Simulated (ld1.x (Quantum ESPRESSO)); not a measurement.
# Selenium: generating and testing a TM potential

Aim: build the potential from the settings below, then test how well it stands in for the atom: other configurations, scattering, ghost states and the plane-wave cutoff that it needs.

Method: ld1.x (Quantum ESPRESSO) 7.5, PBE, scalar-relativistic.

### Step 1. Starting point

The settings as typed:

```
element                 : selenium (Se, Z = 34)
type                    : norm-conserving Troullier–Martins (Kleinman–Bylander form)
frozen core             : [Ar]
valence charge          : 16
reference configuration : 3d10 4s2 4p4
partial waves           : 4s (bound): rc 1.05 bohr; 4p (bound): rc 1.30 bohr; 3d (bound): rc 1.20 bohr
local potential         : all-electron potential smoothed inside 0.85 bohr (lloc = -1)
core correction         : Bessel-smoothed model core inside 1.00 bohr
```

The nodes and maxima of the atom's own shells, from an earlier all-electron run, set the scale for the radii.

All-electron outer shells of the reference configuration (PBE, scalar-relativistic, ld1.x):

```json
{"shell": "3s", "level (eV)": "-213.51", "outermost node (bohr)": "0.24", "outermost maximum (bohr)": "0.50"}
{"shell": "3p", "level (eV)": "-152.98", "outermost node (bohr)": "0.21", "outermost maximum (bohr)": "0.50"}
{"shell": "3d", "level (eV)": "-53.12", "outermost node (bohr)": "–", "outermost maximum (bohr)": "0.45"}
{"shell": "4s", "level (eV)": "-17.29", "outermost node (bohr)": "0.70", "outermost maximum (bohr)": "1.51"}
{"shell": "4p", "level (eV)": "-6.51", "outermost node (bohr)": "0.74", "outermost maximum (bohr)": "1.82"}
```

### Step 2. The generation run

Contents of Se.in:

```
 &input
   title='Se', zed=34., rel=1, dft='PBE', iswitch=3,
   config='[Ar] 3d10 4s2 4p4',
   nld=3, rlderiv=1.40, eminld=-6.0, emaxld=5.0, deld=0.02
 /
 &inputp
   pseudotype=2, tm=.true., lloc=-1, rcloc=0.85,
   nlcc=.true., new_core_ps=.true., rcore=1.00,
   file_pseudopw='Se.UPF', file_wfcaegen='ae.wfc', file_wfcncgen='nc.wfc', file_beta='beta', file_chi='chi'
 /
3
4S  1  0   2.00   0.00  1.05  1.05  0.0
4P  2  1   4.00   0.00  1.30  1.30  0.0
3D  3  2  10.00   0.00  1.20  1.20  0.0
 &test
   configts(1)='3d10 4s2 4p4'
 /
```

Launch:

```sh
$ ld1.x < Se.in > Se.out
```

Output in Se.out (without the banner and most projector matrices):

```text
     Program LD1 v.7.5
     --------------------------- All-electron run ----------------------------

     Se
     scalar relativistic calculation

     atomic number is 34.00
     dft =PBE   lsd =0 sic =0 latt =0  beta=0.20 tr2=1.0E-14
     Exchange-correlation= PBE
                           (   1   4   3   4   0   0   0)
     mesh =1211 r(mesh) =  99.34906 a.u. xmin = -7.00 dx = 0.01250
     1 Ry =  13.60569312 eV, c = 137.03599908

     n l     nl                  e(Ry)          e(Ha)          e(eV)
     1 0     1S 1( 2.00)      -919.1109      -459.5554    -12505.1404
     2 0     2S 1( 2.00)      -118.1270       -59.0635     -1607.1992
     2 1     2P 1( 6.00)      -103.8987       -51.9494     -1413.6139
     3 0     3S 1( 2.00)       -15.6929        -7.8465      -213.5132
     3 1     3P 1( 6.00)       -11.2438        -5.6219      -152.9802
     3 2     3D 1(10.00)        -3.9046        -1.9523       -53.1252
     4 0     4S 1( 2.00)        -1.2706        -0.6353       -17.2871
     4 1     4P 1( 4.00)        -0.4786        -0.2393        -6.5114

     final scf error:  7.2E-15 reached in  37 iterations

     Etot =   -4859.930912 Ry,   -2429.965456 Ha,  -66122.728588 eV

     Ekin =    4959.210068 Ry,    2479.605034 Ha,   67473.490323 eV
     Encl =  -11716.142983 Ry,   -5858.071491 Ha, -159406.246009 eV
     Eh   =    2072.608841 Ry,    1036.304420 Ha,   28199.279851 eV
     Exc  =    -175.606838 Ry,     -87.803419 Ha,   -2389.252753 eV

     normalization and overlap integrals

     s(1S/1S) =  1.000000  <r> =   0.0441  <r2> =    0.0026  r(max) =   0.0287
     s(2S/2S) =  1.000000  <r> =   0.1959  <r2> =    0.0453  r(max) =   0.1651
     s(2P/2P) =  1.000000  <r> =   0.1711  <r2> =    0.0359  r(max) =   0.1318
     s(3S/3S) =  1.000000  <r> =   0.5740  <r2> =    0.3794  r(max) =   0.5021
     s(3P/3P) =  1.000000  <r> =   0.5896  <r2> =    0.4078  r(max) =   0.5021
     s(3D/3D) =  1.000000  <r> =   0.6306  <r2> =    0.4978  r(max) =   0.4544
     s(4S/4S) =  1.000000  <r> =   1.7954  <r2> =    3.7077  r(max) =   1.5085
     s(4P/4P) =  1.000000  <r> =   2.3024  <r2> =    6.2781  r(max) =   1.8196

     ------------------------ End of All-electron run ------------------------

     --------------------- Generating NC pseudopotential ---------------------

      Generating local potential from pseudized AE potential:
      Matching radius rcloc =   0.8500

      Local pseudo, rcloc= 0.860 Estimated cut-off energy=    33.19 Ry

      Computing core charge for nlcc:

       r > 1.01 : true rho core
      Core charge pseudized with two Bessel functions
      Integrated core pseudo-charge :   7.03

      Wfc   4S  rcut= 1.050  Using Troullier-Martins method

      Wfc   4P  rcut= 1.315  Using Troullier-Martins method

      Wfc   3D  rcut= 1.190  Using Troullier-Martins method

     ------------------- End of pseudopotential generation -------------------

     [... the all-electron block is printed once more ...]


     Computing logarithmic derivative in   1.40834
     Computing logarithmic derivative in   1.40834
     Computing the partial wave expansion
     R is outside the sphere for l=    0 j= 0.00
     R is outside the sphere for l=    1 j= 0.00
     R is outside the sphere for l=    2 j= 0.00

     ---------------------- Testing the pseudopotential ----------------------

     Se
     scalar relativistic calculation

     atomic number is 34.00   valence charge is 16.00
     dft =PBE   lsd =0 sic =0 latt =0  beta=0.20 tr2=1.0E-14
     mesh =1211 r(mesh) =  99.34906 xmin = -7.00 dx = 0.01250

     n l     nl             e AE (Ry)        e PS (Ry)    De AE-PS (Ry)
     3 2     3D   1(10.00)       -3.90463       -3.90464        0.00001
     1 0     4S   1( 2.00)       -1.27058       -1.27055       -0.00003
     2 1     4P   1( 4.00)       -0.47858       -0.47856       -0.00001

     eps = 1.6E-15  iter =  7

     Etot =   -4859.930912 Ry,   -2429.965456 Ha,  -66122.728588 eV
     Etotps =  -270.985227 Ry,    -135.492613 Ha,   -3686.941833 eV

     Ekin =     280.835540 Ry,     140.417770 Ha,    3820.962178 eV
     Encl =    -628.541620 Ry,    -314.270810 Ha,   -8551.744399 eV
     Ehrt =     216.940857 Ry,     108.470428 Ha,    2951.630723 eV
     Ecxc =     -51.523809 Ry,     -25.761904 Ha,    -701.017132 eV
     (Ecc =     -15.644540 Ry,      -7.822270 Ha,    -212.854815 eV)
     Epseu=     -88.696194 Ry,     -44.348097 Ha,   -1206.773203 eV

     ---------------------- End of pseudopotential test ----------------------
```

Run time: 2 s. Hardware: 1 thread, shared host. This counts the later configuration tests of the new file too.

Partial waves on a coarse radial grid (AE all-electron, PS pseudo):

```csv
r (bohr),3d AE,3d PS,4p AE,4p PS
0.065,0.0839,0.0113,0.1555,0.0043
0.130,0.3580,0.0844,0.1688,0.0168
0.195,0.6815,0.2552,0.0336,0.0364
0.260,0.9501,0.5170,-0.1259,0.0611
0.325,1.1303,0.8224,-0.2439,0.0888
0.390,1.2251,1.1036,-0.3025,0.1173
0.455,1.2512,1.3015,-0.3067,0.1447
0.520,1.2282,1.3879,-0.2694,0.1700
0.585,1.1735,1.3702,-0.2042,0.1930
0.650,1.1000,1.2790,-0.1226,0.2146
0.715,1.0171,1.1510,-0.0331,0.2361
0.780,0.9307,1.0156,0.0582,0.2594
0.845,0.8452,0.8904,0.1473,0.2863
0.910,0.7628,0.7823,0.2314,0.3184
0.975,0.6853,0.6915,0.3090,0.3567
1.040,0.6133,0.6146,0.3792,0.4008
1.105,0.5473,0.5474,0.4417,0.4490
1.170,0.4873,0.4873,0.4965,0.4980
1.235,0.4330,0.4330,0.5440,0.5441
1.300,0.3842,0.3842,0.5844,0.5844
1.365,0.3405,0.3405,0.6183,0.6183
1.430,0.3015,0.3015,0.6460,0.6460
1.495,0.2667,0.2667,0.6681,0.6681
1.560,0.2357,0.2357,0.6851,0.6851
1.625,0.2082,0.2082,0.6975,0.6975
1.690,0.1837,0.1837,0.7056,0.7056
```

### Step 3. Configuration tests

Contents of Se.test.in:

```
 &input
   title='Se', zed=34., rel=1, dft='PBE', iswitch=2,
   config='[Ar] 3d10 4s2 4p4'
 /
 &test
   file_pseudo='Se.UPF', nconf=8,
   configts(1)='3d10 4s2 4p4',
   configts(2)='3d10 4s2 4p3',
   configts(3)='3d10 4s2 4p2',
   configts(4)='3d10 4s2 4p1',
   configts(5)='3d10 4s2 4p3.5',
   configts(6)='3d10 4s0 4p6',
   configts(7)='3d10 4s2 4p0',
   configts(8)='3d10 4s2 4p4.3'
 /
```

Launch:

```sh
$ ld1.x < Se.test.in > Se.test.out
```

Se.test.out, the pseudopotential blocks:

```text
     ---------------------- Testing the pseudopotential ----------------------

     Se
     scalar relativistic calculation

     atomic number is 34.00   valence charge is 16.00
     dft =PBE   lsd =0 sic =0 latt =0  beta=0.20 tr2=1.0E-14
     mesh =1211 r(mesh) =  99.34906 xmin = -7.00 dx = 0.01250

     n l     nl             e AE (Ry)        e PS (Ry)    De AE-PS (Ry)
     3 2     3D   1(10.00)       -3.90463       -3.90464        0.00001
     1 0     4S   1( 2.00)       -1.27058       -1.27055       -0.00003
     2 1     4P   1( 4.00)       -0.47858       -0.47856       -0.00001

     eps = 4.5E-16  iter =  6

     Etot =   -4859.930912 Ry,   -2429.965456 Ha,  -66122.728588 eV
     Etotps =  -270.985226 Ry,    -135.492613 Ha,   -3686.941830 eV

     Ekin =     280.835540 Ry,     140.417770 Ha,    3820.962177 eV
     Encl =    -628.541620 Ry,    -314.270810 Ha,   -8551.744391 eV
     Ehrt =     216.940856 Ry,     108.470428 Ha,    2951.630718 eV
     Ecxc =     -51.523809 Ry,     -25.761904 Ha,    -701.017131 eV
     (Ecc =     -15.644540 Ry,      -7.822270 Ha,    -212.854815 eV)
     Epseu=     -88.696194 Ry,     -44.348097 Ha,   -1206.773202 eV

     ---------------------- End of pseudopotential test ----------------------

     ---------------------- Testing the pseudopotential ----------------------

     Se
     [...]
     n l     nl             e AE (Ry)        e PS (Ry)    De AE-PS (Ry)
     3 2     3D   1(10.00)       -4.67522       -4.65696       -0.01825  !
     1 0     4S   1( 2.00)       -1.97407       -1.97044       -0.00363
     2 1     4P   1( 3.00)       -1.13236       -1.13044       -0.00191

     eps = 4.4E-15  iter =  9

     Etot =   -4859.133820 Ry,   -2429.566910 Ha,  -66111.883602 eV
     Etotps =  -270.188853 Ry,    -135.094426 Ha,   -3676.106617 eV
     dEtot_ae =       0.797092 Ry
     dEtot_ps =       0.796373 Ry,   Delta E=       0.000718 Ry

     [...]
     ---------------------- End of pseudopotential test ----------------------

     ---------------------- Testing the pseudopotential ----------------------

     Se
     [...]
     n l     nl             e AE (Ry)        e PS (Ry)    De AE-PS (Ry)
     3 2     3D   1(10.00)       -5.57233       -5.52875       -0.04359  !
     1 0     4S   1( 2.00)       -2.76610       -2.75664       -0.00946  !
     2 1     4P   1( 2.00)       -1.87154       -1.86709       -0.00445

     eps = 6.1E-15  iter =  9

     Etot =   -4857.638255 Ry,   -2428.819128 Ha,  -66091.535400 eV
     Etotps =  -268.696286 Ry,    -134.348143 Ha,   -3655.799212 eV
     dEtot_ae =       2.292657 Ry
     dEtot_ps =       2.288940 Ry,   Delta E=       0.003717 Ry

     [...]
     ---------------------- End of pseudopotential test ----------------------

     ---------------------- Testing the pseudopotential ----------------------

     Se
     [...]
     n l     nl             e AE (Ry)        e PS (Ry)    De AE-PS (Ry)
     3 2     3D   1(10.00)       -6.57383       -6.50841       -0.06542  !
     1 0     4S   1( 2.00)       -3.62504       -3.61044       -0.01460  !
     2 1     4P   1( 1.00)       -2.67637       -2.67388       -0.00250

     eps = 5.0E-16  iter =  9

     Etot =   -4855.369484 Ry,   -2427.684742 Ha,  -66060.667194 eV
     Etotps =  -266.431500 Ry,    -133.215750 Ha,   -3624.985225 eV
     dEtot_ae =       4.561428 Ry
     dEtot_ps =       4.553726 Ry,   Delta E=       0.007702 Ry

     [...]
     ---------------------- End of pseudopotential test ----------------------

     ---------------------- Testing the pseudopotential ----------------------

     Se
     [...]
     n l     nl             e AE (Ry)        e PS (Ry)    De AE-PS (Ry)
     3 2     3D   1(10.00)       -4.27213       -4.26412       -0.00800  !
     1 0     4S   1( 2.00)       -1.60936       -1.60785       -0.00151
     2 1     4P   1( 3.50)       -0.79310       -0.79232       -0.00078

     eps = 1.7E-15  iter = 12

     Etot =   -4859.614169 Ry,   -2429.807084 Ha,  -66118.419074 eV
     Etotps =  -270.668614 Ry,    -135.334307 Ha,   -3682.634096 eV
     dEtot_ae =       0.316743 Ry
     dEtot_ps =       0.316613 Ry,   Delta E=       0.000131 Ry

     [...]
     ---------------------- End of pseudopotential test ----------------------

     ---------------------- Testing the pseudopotential ----------------------

     Se
     [...]
     n l     nl             e AE (Ry)        e PS (Ry)    De AE-PS (Ry)
     3 2     3D   1(10.00)       -4.13339       -4.12043       -0.01296  !
     1 0     4S   1( 0.00)       -1.38798       -1.38219       -0.00579  !
     2 1     4P   1( 6.00)       -0.56637       -0.56273       -0.00365

     eps = 7.4E-15  iter = 15

     Etot =   -4858.316587 Ry,   -2429.158293 Ha,  -66100.764575 eV
     Etotps =  -269.372312 Ry,    -134.686156 Ha,   -3664.997007 eV
     dEtot_ae =       1.614325 Ry
     dEtot_ps =       1.612915 Ry,   Delta E=       0.001410 Ry

     [...]
     ---------------------- End of pseudopotential test ----------------------

     ---------------------- Testing the pseudopotential ----------------------

     Se
     [...]
     n l     nl             e AE (Ry)        e PS (Ry)    De AE-PS (Ry)
     3 2     3D   1(10.00)       -7.66598       -7.64231       -0.02367  !
     1 0     4S   1( 2.00)       -4.53649       -4.53662        0.00013
     2 1     4P   1( 0.00)       -3.53323       -3.56860        0.03537  !

     eps = 1.8E-15  iter =  9

     Etot =   -4852.269044 Ry,   -2426.134522 Ha,  -66018.483566 eV
     Etotps =  -263.321085 Ry,    -131.660542 Ha,   -3582.665870 eV
     dEtot_ae =       7.661868 Ry
     dEtot_ps =       7.664142 Ry,   Delta E=      -0.002274 Ry

     [...]
     ---------------------- End of pseudopotential test ----------------------

     ---------------------- Testing the pseudopotential ----------------------

     Se
     [...]
     n l     nl             e AE (Ry)        e PS (Ry)    De AE-PS (Ry)
     3 2     3D   1(10.00)       -3.70386       -3.70754        0.00367
     1 0     4S   1( 2.00)       -1.08231       -1.08286        0.00055
     2 1     4P   1( 4.30)       -0.30396       -0.30421        0.00025

     eps = 1.6E-15  iter = 11

     Etot =   -4860.047981 Ry,   -2430.023990 Ha,  -66124.321392 eV
     Etotps =  -271.102354 Ry,    -135.551177 Ha,   -3688.535437 eV
     dEtot_ae =      -0.117069 Ry
     dEtot_ps =      -0.117128 Ry,   Delta E=       0.000059 Ry

     [...]
     ---------------------- End of pseudopotential test ----------------------
```

Energies count from the reference configuration 3d10 4s2 4p4; the error is all-electron less pseudo.

| valence configuration | charge | ΔE all-electron (eV) | error AE − PS (meV) |
| --- | --- | --- | --- |
| 3d10 4s2 4p3 | +1 | 10.845 | +9.8 |
| 3d10 4s2 4p2 | +2 | 31.193 | +51 |
| 3d10 4s2 4p1 | +3 | 62.061 | +105 |
| 3d10 4s2 4p3.5 | +0.5 | 4.310 | +1.8 |
| 3d10 4s0 4p6 | 0 | 21.964 | +19 |
| 3d10 4s2 4p0 | +4 | 104.245 | -31 |
| 3d10 4s2 4p4.3 | -0.3 | -1.593 | +0.8 |

### Step 4. Scattering by logarithmic derivatives

Taken from the files of the generation run. The phase is arctan(r·u′/u) with u = r·R, unwrapped, with energies in Ry. A pole is an energy at which the radial function vanishes at the test radius. The pseudo phase is shifted by a multiple of π to meet the all-electron one at the reference energy. Levels narrower than the energy grid can be missing from the poles. The last column is the largest difference on the grid between −1 and +1 Ry.

| channel | radius (bohr) | reference (Ry) | poles AE | poles PS | window around the reference with phases within 0.05 rad (Ry) | largest difference near zero (rad) |
| --- | --- | --- | --- | --- | --- | --- |
| s | 1.41 | -1.27 | none | none | the whole range | 0.008 |
| p | 1.41 | -0.48 | none | 0.67 | below 0.2 | 2.329 |
| d | 1.41 | -3.90 | -3.47 | -3.47 | below 2.1 | 0.020 |

Phases (rad) along the scan:

```csv
E (Ry),p AE,p PS,d AE,d PS
-6.00,1.269,1.239,1.210,1.212
-5.48,1.251,1.223,1.155,1.158
-4.96,1.231,1.204,1.039,1.042
-4.44,1.208,1.182,0.589,0.595
-3.92,1.182,1.157,-1.182,-1.182
-3.40,1.151,1.127,-1.597,-1.595
-2.88,1.113,1.092,-1.713,-1.710
-2.36,1.067,1.048,-1.773,-1.770
-1.84,1.009,0.994,-1.816,-1.811
-1.32,0.934,0.925,-1.852,-1.846
-0.80,0.834,0.832,-1.887,-1.878
-0.28,0.698,0.697,-1.923,-1.912
0.24,0.510,0.432,-1.962,-1.948
0.76,0.253,-2.076,-2.009,-1.988
1.28,-0.064,-2.750,-2.064,-2.036
1.80,-0.393,-3.091,-2.134,-2.094
2.32,-0.673,-3.410,-2.225,-2.167
2.84,-0.883,-3.687,-2.348,-2.262
3.36,-1.035,-3.905,-2.520,-2.389
3.88,-1.146,-4.069,-2.760,-2.561
4.40,-1.228,-4.191,-3.076,-2.795
4.92,-1.292,-4.284,-3.428,-3.090
```

### Step 5. Plane-wave convergence, by spherical Bessel functions

This step uses the generator's waves and projectors in a separate script. Basis: spherical Bessel functions vanishing at 20 bohr, q² up to the cutoff; potential fixed at the reference.

All-electron valence levels (Ry): 4s -1.2706, 4p -0.4786, 3d -3.9046. The lowest levels of each channel (Ry) by cutoff; the last column sums, over occupied levels, occupation times the distance from the level at 400 Ry. A positive value at high cutoff is not a bound level.

```csv
cutoff (Ry),s #1,s #2,p #1,d #1,f #1,Σ f·Δε (mRy)
8,-1.1035,-0.0228,-0.4579,0.0646,0.1158,40108.7
15,-1.3761,-0.0369,-0.4640,0.0616,0.1158,39932.1
25,-1.7370,-0.0584,-0.4716,0.0394,0.1158,40401.1
40,-4.4680,-0.9057,-0.4724,-0.2169,0.1158,37631.7
55,-7.4839,-1.2107,-0.4757,-0.7682,0.1158,31494.5
90,-9.0614,-1.2659,-0.4780,-2.6533,0.1158,12524.6
120,-9.1504,-1.2660,-0.4784,-3.5685,0.1158,3370.3
180,-9.1917,-1.2680,-0.4785,-3.8982,0.1158,69.3
260,-9.2009,-1.2694,-0.4785,-3.9038,0.1158,10.1
300,-9.2031,-1.2700,-0.4786,-3.9042,0.1158,5.4
400,-9.2045,-1.2704,-0.4786,-3.9046,0.1158,0.0
```

The sum stays within 10 mRy from 300 Ry and within 1 mRy only somewhere over 300 Ry. The sum leaves out empty levels, which can need more. Ghost test: ghost state, bound below the all-electron valence or empty levels of the same l: s at -125.2 eV.

### Step 6. What came out

```
                                                quantity                       value
               cutoffs for 10 and 1 mRy, occupied levels      300 Ry and over 300 Ry
                                            bound ghosts             s at -125.23 eV
                            largest test error (AE − PS)  +105 meV, for 3d10 4s2 4p1
largest phase difference near zero energy, channels read                   2.329 rad
```

What this shows: A bound ghost (s) makes it unfit for use: electrons can fall into a state that the atom doesn't have. By total energies transferability is fair for so large an energy: the largest error is 105 meV on 62.1 eV, for 3d10 4s2 4p1. That test lies far up in energy; among those under 40 eV, nearer to bonding, the largest error is 51 meV. It counts as very hard, with 300 Ry needed at the looser tolerance. The tighter tolerance needs over 300 Ry, and converged work needs a cutoff nearer that. Of the channels read, p scatters worst near zero energy, by up to 2.33 rad. The pseudo curves have a pole with no partner nearby in the atom's: p at 0.67 Ry. At positive energy that is a spurious or a displaced resonance. These are tests on the free atom; a crystal test is still owed.
